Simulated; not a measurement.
# NaCd3Te3: a trial structure relaxed

The task: take a trial cell of NaCd3Te3 to zero force and stress.

Computed with an electronic-structure code (DFT PBE, scalar-relativistic, plane waves, PAW, unless a step's input says otherwise).

## (1) The structure to begin with

Symmetry: Pm-3m, No. 221, cubic system. The conventional cell has a = 5.583 Å, b = 5.583 Å, c = 5.583 Å, α = 90.00°, β = 90.00°, γ = 90.00°. Na (site symmetry m-3m) is surrounded by 6 Cd at 2.79 Å. Cd (site symmetry 4/mmm) has 2 Na at 2.79 Å and 4 Te at 2.79 Å as nearest neighbours. Te (site symmetry 4/mmm) is surrounded by 4 Cd at 2.79 Å.

Structure file:

```cif
data_structure
_symmetry_space_group_name_H-M 'Pm-3m'
_symmetry_Int_Tables_number 221
_cell_length_a 5.5826
_cell_length_b 5.5826
_cell_length_c 5.5826
_cell_angle_alpha 90.000
_cell_angle_beta 90.000
_cell_angle_gamma 90.000
_cell_volume 173.98
loop_
_atom_site_label
_atom_site_type_symbol
_atom_site_symmetry_multiplicity
_atom_site_Wyckoff_symbol
_atom_site_fract_x
_atom_site_fract_y
_atom_site_fract_z
_atom_site_occupancy
Na1 Na 1 a 0.00000 0.00000 0.00000 1
Cd1 Cd 3 d 0.00000 0.50000 0.00000 1
Te1 Te 3 c 0.50000 0.00000 0.50000 1
```

Recipe of the guess: 4-connected net, two elements alternating, guests in its cages (Pm-3m, No. 221). The dimensions are guesses.

## (2) A first look at the guess

Contents of input.yaml:

```yaml
crystal:
  lattice:
    - [5.5826, 0.0, 0.0]
    - [0.0, 5.5826, 0.0]
    - [0.0, 0.0, 5.5826]
  atoms:
    - { symbol: Na, position: [0.0, 0.0, 0.0] }
    - { symbol: Cd, position: [0.0, 0.5, 0.0] }
    - { symbol: Cd, position: [0.0, 0.0, 0.5] }
    - { symbol: Cd, position: [0.5, 0.0, 0.0] }
    - { symbol: Te, position: [0.5, 0.0, 0.5] }
    - { symbol: Te, position: [0.5, 0.5, 0.0] }
    - { symbol: Te, position: [0.0, 0.5, 0.5] }
basis:
  ecutwfc: 420
kpoints:
  mp_grid: { grid: [4, 4, 4] }
hamiltonian:
  xc: pbe
scf:
  occupations: { method: gaussian, width: 0.1 }
  lower_state_search: "off"
output:
  forces: true
  stress: true
  eigenvalues: true
```

Started as:

```console
$ dft run input.yaml --threads 1 --pin off --max-ram 2048MiB --backend cpu --events-out ev --progress --plain --runs-dir out
```

Log (excerpt; [...] marks lines left out):

```text
[...]
SCF converged after 7 iterations
Free energy (F): -47187.751142 eV
[...]
E sigma→0 (E₀):  -47187.743702 eV
Entropy (-TS):   -0.014879 eV (-2.126 meV/atom)
Fermi energy:    11.250094 eV
[...]
--- Forces (eV/Å), atoms counted from 1 ---
  atom   1  Na    -0.00000000    -0.00000000     0.00000000
  atom   2  Cd     0.00000000     0.00000000     0.00000000
  atom   3  Cd     0.00000000    -0.00000000     0.00000000
  atom   4  Cd    -0.00000000    -0.00000000    -0.00000000
  atom   5  Te     0.00000000    -0.00000000    -0.00000000
  atom   6  Te     0.00000000    -0.00000000    -0.00000000
  atom   7  Te     0.00000000     0.00000000    -0.00000000
[...]
--- Stress (GPa, compression-positive) ---
       12.112280      -0.000000       0.000000
       -0.000000      12.112280       0.000000
        0.000000       0.000000      12.112280
  P = ⅓ Tr σ = 12.1123 GPa (121.123 kbar)
--- Band table (eV; the first three rows and the last of 10) ---
[...]
```

Wall time 3.6 s (1 thread of Intel Xeon 6975P-C (Granite Rapids), shared host); peak memory 0.58 GiB.

The probe gives pressure 12.1 GPa, largest force 0.00 eV/Å, gap on this mesh none (metal). A guess like this is first relaxed loosely on the coarse mesh.

(Continued in part 2 of 3.)
